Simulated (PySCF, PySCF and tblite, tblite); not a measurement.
# C₇H₈O: conformers and averaged spectra

Aim: find the conformers of C₇H₈O (`OCc1ccccc1`), weigh them, and average their properties.

Computed with tblite 0.8.0 (tight binding) and PySCF 2.14.0 (DFT, with response routines of our own); each step states its level. Atoms count from 0 throughout.

## Step 1: The molecule as given

16 atoms, charge 0, multiplicity 1; geometry from: MMFF94s geometry.

Bonds of the start (Å): C1–C2 1.51, C1–H10 1.11, C1–H9 1.11, C2–C3 1.39, C2–C7 1.39, C3–C4 1.38, C3–H11 1.08, C4–C5 1.39, C4–H12 1.08, C5–C6 1.39, C5–H13 1.08, C6–C7 1.38, C6–H14 1.08, C7–H15 1.08, O0–C1 1.43, O0–H8 0.98.

## Step 2: GFN2-xTB relaxation, conformer 1

The job: settings as JSON, then the geometry in Å.

```
{"job": {"xc": "GFN2-xTB", "basis": "xTB", "kind": "relax"}, "charge": 0, "multiplicity": 1}
O     -2.773800     0.156100     0.513200
C     -1.966300    -0.277800    -0.585500
C     -0.498000    -0.086200    -0.299200
C      0.228100    -1.089400     0.334600
C      1.562400    -0.899100     0.650500
C      2.182800     0.300600     0.341600
C      1.464400     1.308200    -0.283400
C      0.130900     1.116300    -0.600400
H     -2.480800    -0.306100     1.320800
H     -2.169600    -1.348000    -0.818400
H     -2.279200     0.342700    -1.445900
H     -0.252600    -2.029200     0.575300
H      2.118000    -1.688500     1.138200
H      3.224400     0.449500     0.586900
H      1.944800     2.246100    -0.524800
H     -0.431000     1.903200    -1.084800
```

Started as:

```console
OMP_NUM_THREADS=1 python ens_run.py task.json out
```

This one command runs the whole study; its stages follow in the order run.

What it wrote:

```text
step      E/eV     max force
  0    -628.72488    0.535
  1    -628.73457    0.268
  2    -628.73815    0.163
  3    -628.73920    0.103
  4    -628.73970    0.044
  5    -628.73982    0.030
  6    -628.73990    0.028
  7    -628.73995    0.020
  8    -628.73998    0.012
  9    -628.73999    0.007
 10    -628.74000    0.006
 11    -628.74000    0.005
 12    -628.74000    0.004
```

Gain 0.015 eV; displacement 0.01 Å root mean square.

**GFN2-xTB relaxation, conformer 2**

The job: settings as JSON, then the geometry in Å.

```
{"job": {"xc": "GFN2-xTB", "basis": "xTB", "kind": "relax"}, "charge": 0, "multiplicity": 1}
O     -2.547800    -1.011900    -0.577400
C     -1.978800    -0.020200     0.258700
C     -0.471600     0.037100     0.086000
C      0.265400    -1.089000    -0.264700
C      1.653600    -1.027500    -0.377400
C      2.310100     0.180400    -0.168100
C      1.588800     1.319800     0.181300
C      0.205300     1.251000     0.317600
H     -3.510100    -0.974200    -0.425100
H     -2.435700     0.937800     0.025400
H     -2.205200    -0.276700     1.307900
H     -0.240900    -2.049000    -0.427300
H      2.213300    -1.912800    -0.646600
H      3.399800     0.234700    -0.269200
H      2.099500     2.266400     0.361900
H     -0.353300     2.143200     0.605500
```

What it wrote:

```text
step      E/eV     max force
  0    -628.61497    0.642
  1    -628.63979    0.345
  2    -628.65132    0.250
  3    -628.66205    0.201
  4    -628.66419    0.132
  5    -628.66647    0.109
  6    -628.66837    0.113
  7    -628.67014    0.118
  8    -628.67119    0.083
  9    -628.67184    0.064
 10    -628.67225    0.053
 11    -628.67255    0.043
 12    -628.67277    0.040
 13    -628.67295    0.029
 14    -628.67295    0.029
 15    -628.67302    0.027
 16    -628.67317    0.027
 17    -628.67323    0.023
 18    -628.67333    0.024
 19    -628.67344    0.029
 20    -628.67358    0.038
 21    -628.67370    0.039
 22    -628.67380    0.026
 23    -628.67389    0.021
 24    -628.67396    0.019
 25    -628.67401    0.016
 26    -628.67404    0.018
 27    -628.67408    0.018
 28    -628.67412    0.015
 29    -628.67414    0.010
 30    -628.67415    0.010
 31    -628.67416    0.010
 32    -628.67417    0.011
 33    -628.67419    0.013
 34    -628.67420    0.011
 35    -628.67422    0.010
 36    -628.67423    0.010
 37    -628.67424    0.010
 38    -628.67426    0.011
 39    -628.67427    0.010
 40    -628.67429    0.017
 41    -628.67432    0.024
 42    -628.67436    0.023
 43    -628.67439    0.013
 44    -628.67441    0.011
 45    -628.67443    0.013
 46    -628.67446    0.018
 47    -628.67449    0.018
 48    -628.67452    0.018
 49    -628.67455    0.019
 50    -628.67460    0.020
 51    -628.67466    0.023
 52    -628.67474    0.022
 53    -628.67481    0.021
 54    -628.67486    0.026
 55    -628.67494    0.027
 56    -628.67505    0.032
 57    -628.67516    0.033
 58    -628.67525    0.026
 59    -628.67533    0.026
 60    -628.67541    0.027
 61    -628.67554    0.044
 62    -628.67576    0.052
 63    -628.67612    0.057
 64    -628.67653    0.050
 65    -628.67673    0.045
 66    -628.67691    0.079
 67    -628.67683    0.057
 68    -628.67712    0.027
 69    -628.67721    0.034
 70    -628.67740    0.056
 71    -628.67754    0.033
 72    -628.67771    0.034
 73    -628.67779    0.017
 74    -628.67785    0.021
 75    -628.67791    0.020
 76    -628.67811    0.015
 77    -628.67816    0.031
 78    -628.67823    0.025
 79    -628.67828    0.016
 80    -628.67832    0.016
 81    -628.67835    0.021
 82    -628.67839    0.017
 83    -628.67840    0.006
 84    -628.67840    0.006
 85    -628.67841    0.006
 86    -628.67842    0.005
 87    -628.67842    0.007
 88    -628.67843    0.009
 89    -628.67844    0.008
 90    -628.67845    0.005
 91    -628.67845    0.005
 92    -628.67845    0.005
 93    -628.67846    0.004
 94    -628.67846    0.005
 95    -628.67846    0.003
```

The energy fell by 0.063 eV, and the atoms moved 0.26 Å (root mean square).

## Step 3: DFT optimisation, start 1: PBE0-D3(BJ)/def2-SVP

The job: settings as JSON, then the geometry in Å.

```
{"job": {"kind": "geom", "xc": "PBE0", "basis": "def2-SVP", "d3": "d3bj", "grid": 1, "maxiter": 40}, "charge": 0, "multiplicity": 1}
O     -2.772834     0.148216     0.502220
C     -1.966926    -0.276908    -0.579961
C     -0.498319    -0.085501    -0.296602
C      0.228011    -1.088171     0.334254
C      1.561988    -0.898052     0.649345
C      2.182464     0.300404     0.340827
C      1.464528     1.306375    -0.283647
C      0.131045     1.114793    -0.599154
H     -2.476544    -0.303697     1.300343
H     -2.171124    -1.333556    -0.810463
H     -2.280325     0.334118    -1.429313
H     -0.252374    -2.027340     0.574123
H      2.117449    -1.686111     1.136721
H      3.223474     0.449900     0.586908
H      1.944835     2.243457    -0.524453
H     -0.430613     1.900471    -1.082561
```

What it wrote:

```text
step      E/eV     max force
  0     -9418.71319   0.7942
  1     -9418.76012   0.2018
  2     -9418.76227   0.4068
  3     -9418.75865   0.5096
  4     -9418.76788   0.4451
  5     -9418.77016   0.4612
  6     -9418.77536   0.2338
  7     -9418.77883   0.2573
  8     -9418.78162   0.3353
  9     -9418.78852   0.2799
 10     -9418.79264   0.3778
 11     -9418.79791   0.2403
 12     -9418.80443   0.3040
 13     -9418.81387   0.3362
 14     -9418.81104   0.6273
 15     -9418.81279   0.5092
 16     -9418.81714   0.0910
 17     -9418.81906   0.0535
 18     -9418.82133   0.1280
 19     -9418.82357   0.1384
 20     -9418.82563   0.0687
 21     -9418.82769   0.0883
 22     -9418.82936   0.0792
 23     -9418.83000   0.0590
 24     -9418.82997   0.0947
 25     -9418.83016   0.1364
 26     -9418.83035   0.0394
 27     -9418.83046   0.0601
 28     -9418.83055   0.0492
 29     -9418.83067   0.0372
 30     -9418.83075   0.0244
```

It took 4.6 min on 1 thread of Arm Neoverse V2, shared host; peak memory 0.59 GiB.

The energy fell by 0.118 eV, and the atoms moved 0.62 Å (root mean square).

## Step 4: DFT optimisation, start 2: PBE0-D3(BJ)/def2-SVP

The job: settings as JSON, then the geometry in Å.

```
{"job": {"kind": "geom", "xc": "PBE0", "basis": "def2-SVP", "d3": "d3bj", "grid": 1, "maxiter": 40}, "charge": 0, "multiplicity": 1}
O     -2.481038    -1.228965    -0.216026
C     -1.972859     0.025849     0.175208
C     -0.676019     0.326284    -0.532408
C     -0.393408    -0.210359    -1.778591
C      0.805502     0.080171    -2.407321
C      1.729689     0.908868    -1.796928
C      1.451151     1.448213    -0.551406
C      0.255155     1.158556     0.077919
H     -3.439303    -1.215525    -0.132726
H     -2.696642     0.823736    -0.058441
H     -1.795163     0.046171     1.263067
H     -1.120467    -0.853966    -2.247241
H      1.017049    -0.343524    -3.378179
H      2.664627     1.136140    -2.287856
H      2.168620     2.096633    -0.069769
H      0.038586     1.579918     1.049981
```

What it wrote:

```text
step      E/eV     max force
  0     -9418.70415   0.6563
  1     -9418.71730   1.6356
  2     -9418.73250   0.4308
  3     -9418.74869   0.1454
  4     -9418.75091   0.2082
  5     -9418.75059   0.2170
  6     -9418.75269   0.0876
  7     -9418.75374   0.2012
  8     -9418.75482   0.1448
  9     -9418.75620   0.3005
 10     -9418.75765   0.1026
 11     -9418.75801   0.1327
 12     -9418.75818   0.0490
 13     -9418.75830   0.0518
 14     -9418.75841   0.0278
 15     -9418.75845   0.0175
```

It took 2.4 min on 1 thread of Arm Neoverse V2, shared host; peak memory 0.6 GiB.

Relaxing gained 0.054 eV and moved the atoms by 0.13 Å on average (rms).

## Step 5: DFT optimisation, start 3: PBE0-D3(BJ)/def2-SVP

The job: settings as JSON, then the geometry in Å.

```
{"job": {"kind": "geom", "xc": "PBE0", "basis": "def2-SVP", "d3": "d3bj", "grid": 1, "maxiter": 40}, "charge": 0, "multiplicity": 1}
O     -2.789161    -0.020912     0.543308
C     -1.985671    -0.382613    -0.571860
C     -0.614047    -0.807395    -0.122169
C     -0.358010    -2.144854     0.209571
C      0.905894    -2.532383     0.657104
C      1.921282    -1.586313     0.785439
C      1.673507    -0.251447     0.470361
C      0.410311     0.138184     0.022655
H     -2.195591     0.297170     1.245310
H     -2.485622    -1.192017    -1.114227
H     -1.924761     0.474565    -1.250671
H     -1.144159    -2.892083     0.121701
H      1.097913    -3.572512     0.907899
H      2.905249    -1.888895     1.134237
H      2.464123     0.487134     0.575529
H      0.227904     1.184953    -0.212092
```

What it wrote:

```text
step      E/eV     max force
  0     -9418.71253   0.9967
  1     -9418.75616   0.5604
  2     -9418.75941   0.6915
  3     -9418.77002   0.2185
  4     -9418.74482   1.2367
  5     -9418.77562   0.3188
  6     -9418.78081   0.0723
  7     -9418.78596   0.2241
  8     -9418.78887   0.2856
  9     -9418.79475   0.2574
 10     -9418.80008   0.2376
 11     -9418.80800   0.3637
 12     -9418.79697   0.9587
 13     -9418.81551   0.2083
 14     -9418.81963   0.1775
 15     -9418.82245   0.4036
 16     -9418.82644   0.1420
 17     -9418.82676   0.3838
 18     -9418.82848   0.1229
 19     -9418.82935   0.2191
 20     -9418.82985   0.1183
 21     -9418.83027   0.1009
 22     -9418.83049   0.0509
 23     -9418.83069   0.0499
 24     -9418.83104   0.0527
 25     -9418.83138   0.0407
 26     -9418.83140   0.0257
 27     -9418.83142   0.0169
```

Run time: 4.2 min. Hardware: 1 thread of Arm Neoverse V2, shared host; peak memory 0.59 GiB.

The energy fell by 0.119 eV, and the atoms moved 0.58 Å (root mean square).

## Step 6: Shieldings, conformer 1: PBE0/pcSseg-1 in chloroform

The job: settings as JSON, then the geometry in Å.

```
{"job": {"xc": "PBE0", "basis": "pcSseg-1", "solvent": "chloroform", "kind": "nmr", "pop": true}, "charge": 0, "multiplicity": 1}
O     -2.792176     0.666022    -0.206108
C     -1.968668    -0.437700    -0.455818
C     -0.507136    -0.187324    -0.171617
C      0.352327    -1.241292     0.154465
C      1.706059    -1.007750     0.386563
C      2.216547     0.287646     0.304048
C      1.365329     1.344415    -0.014877
C      0.012638     1.108008    -0.253136
H     -2.679156     0.912500     0.718794
H     -2.297442    -1.338237     0.099738
H     -2.095805    -0.674170    -1.525761
H     -0.045489    -2.257983     0.232279
H      2.365333    -1.840525     0.642790
H      3.276765     0.473013     0.492237
H      1.758202     2.362038    -0.080883
H     -0.662595     1.929739    -0.504128
```

What it wrote:

```text
coarse grid: 13648 points
cycle   1  E = -346.2024421434  dE =  1.249e+00  |g| = 6.151e-01  |ddm| = 3.822e+00
cycle   2  E = -346.1620635278  dE =  4.038e-02  |g| = 7.988e-01  |ddm| = 1.417e+00
cycle   3  E = -346.2771144201  dE = -1.151e-01  |g| = 7.639e-02  |ddm| = 8.603e-01
cycle   4  E = -346.2781794749  dE = -1.065e-03  |g| = 3.166e-02  |ddm| = 1.012e-01
cycle   5  E = -346.2784163817  dE = -2.369e-04  |g| = 1.005e-02  |ddm| = 4.175e-02
cycle   6  E = -346.2784398261  dE = -2.344e-05  |g| = 3.622e-03  |ddm| = 1.165e-02
cycle   7  E = -346.2784432362  dE = -3.410e-06  |g| = 3.265e-04  |ddm| = 3.274e-03
final grid: 132640 points
cycle   8  E = -346.3362284705  dE = -3.187e-05  |g| = 8.879e-03  |ddm| = 4.770e-02
cycle   9  E = -346.3362215616  dE =  6.909e-06  |g| = 1.100e-02  |ddm| = 1.976e-02
cycle  10  E = -346.3362463167  dE = -2.476e-05  |g| = 1.226e-03  |ddm| = 1.077e-02
cycle  11  E = -346.3362466127  dE = -2.960e-07  |g| = 1.527e-04  |ddm| = 1.184e-03
cycle  12  E = -346.3362466160  dE = -3.309e-09  |g| = 8.484e-05  |ddm| = 1.913e-04
cycle  13  E = -346.3362466178  dE = -1.807e-09  |g| = 2.532e-05  |ddm| = 1.002e-04
cycle  14  E = -346.3362466180  dE = -1.720e-10  |g| = 3.561e-06  |ddm| = 2.707e-05
converged SCF energy = -346.3362466180

GIAO shielding tensors (ppm)
atom      isotropic    diamagn.    paramagn.     s11        s22        s33       span
  0 O      304.083     389.983     -85.900    259.142    301.824    351.284     92.141
  1 C      117.035     239.999    -122.964     89.081    110.357    151.667     62.586
  2 C       34.878     262.782    -227.904    -61.693     -0.336    166.664    228.356
  3 C       53.688     251.410    -197.722    -50.369     41.564    169.870    220.239
  4 C       50.458     253.914    -203.456    -60.500     35.780    176.095    236.595
  5 C       51.546     253.975    -202.429    -57.782     36.546    175.875    233.658
  6 C       49.858     253.837    -203.979    -61.985     34.995    176.564    238.549
  7 C       54.063     251.126    -197.063    -55.846     35.171    182.864    238.709
  8 H       30.533      32.241      -1.708     22.972     27.712     40.915     17.943
  9 H       26.473      28.814      -2.341     20.535     27.277     31.607     11.072
 10 H       26.383      27.348      -0.965     22.154     26.722     30.273      8.119
 11 H       23.888      32.131      -8.242     20.203     23.607     27.855      7.653
 12 H       23.685      29.866      -6.181     20.281     24.337     26.437      6.156
 13 H       23.741      29.568      -5.827     20.421     24.491     26.311      5.890
 14 H       23.563      30.097      -6.534     20.086     24.081     26.521      6.435
 15 H       23.287      32.374      -9.087     19.122     21.986     28.754      9.632
```

Run time: 20 s. Hardware: 1 thread of Arm Neoverse V2, shared host; peak memory 1.1 GiB.

In short: HOMO -7.10 eV, LUMO -0.30 eV; dipole 1.67 D.

## Step 7: Single-point energy, conformer 1: CAM-B3LYP/def2-TZVP in chloroform

The job, as its differences from that of step 6:

```diff
@@ -1,2 +1,2 @@
-{"job": {"xc": "PBE0", "basis": "pcSseg-1", "solvent": "chloroform", "kind": "nmr", "pop": true}, "charge": 0, "multiplicity": 1}
+{"job": {"xc": "CAM-B3LYP", "basis": "def2-TZVP", "solvent": "chloroform", "kind": "sp"}, "charge": 0, "multiplicity": 1}
 O     -2.792176     0.666022    -0.206108
```

What it wrote:

```text
coarse grid: 13648 points
cycle   1  E = -346.6571429683  dE =  1.468e+00  |g| = 6.498e-01  |ddm| = 3.292e+00
cycle   2  E = -346.6401061650  dE =  1.704e-02  |g| = 7.695e-01  |ddm| = 2.441e+00
cycle   3  E = -346.7384417306  dE = -9.834e-02  |g| = 6.222e-02  |ddm| = 1.671e+00
cycle   4  E = -346.7390830990  dE = -6.414e-04  |g| = 2.906e-02  |ddm| = 9.920e-02
cycle   5  E = -346.7392874847  dE = -2.044e-04  |g| = 6.166e-03  |ddm| = 3.238e-02
cycle   6  E = -346.7392957869  dE = -8.302e-06  |g| = 2.130e-03  |ddm| = 7.826e-03
final grid: 132640 points
cycle   7  E = -346.7309757628  dE = -4.824e-05  |g| = 4.112e-03  |ddm| = 8.609e-02
cycle   8  E = -346.7309760043  dE = -2.416e-07  |g| = 3.902e-03  |ddm| = 1.065e-02
cycle   9  E = -346.7309798362  dE = -3.832e-06  |g| = 6.223e-04  |ddm| = 3.204e-03
cycle  10  E = -346.7309799223  dE = -8.603e-08  |g| = 2.239e-04  |ddm| = 6.690e-04
cycle  11  E = -346.7309799343  dE = -1.203e-08  |g| = 4.032e-05  |ddm| = 4.007e-04
cycle  12  E = -346.7309799346  dE = -3.032e-10  |g| = 1.747e-05  |ddm| = 5.244e-05
converged SCF energy = -346.7309799346
```

It took 26 s on 1 thread of Arm Neoverse V2, shared host; peak memory 1.4 GiB.

In short: HOMO -8.24 eV, LUMO 0.79 eV; dipole 1.71 D.

[end of part 1 of 3]
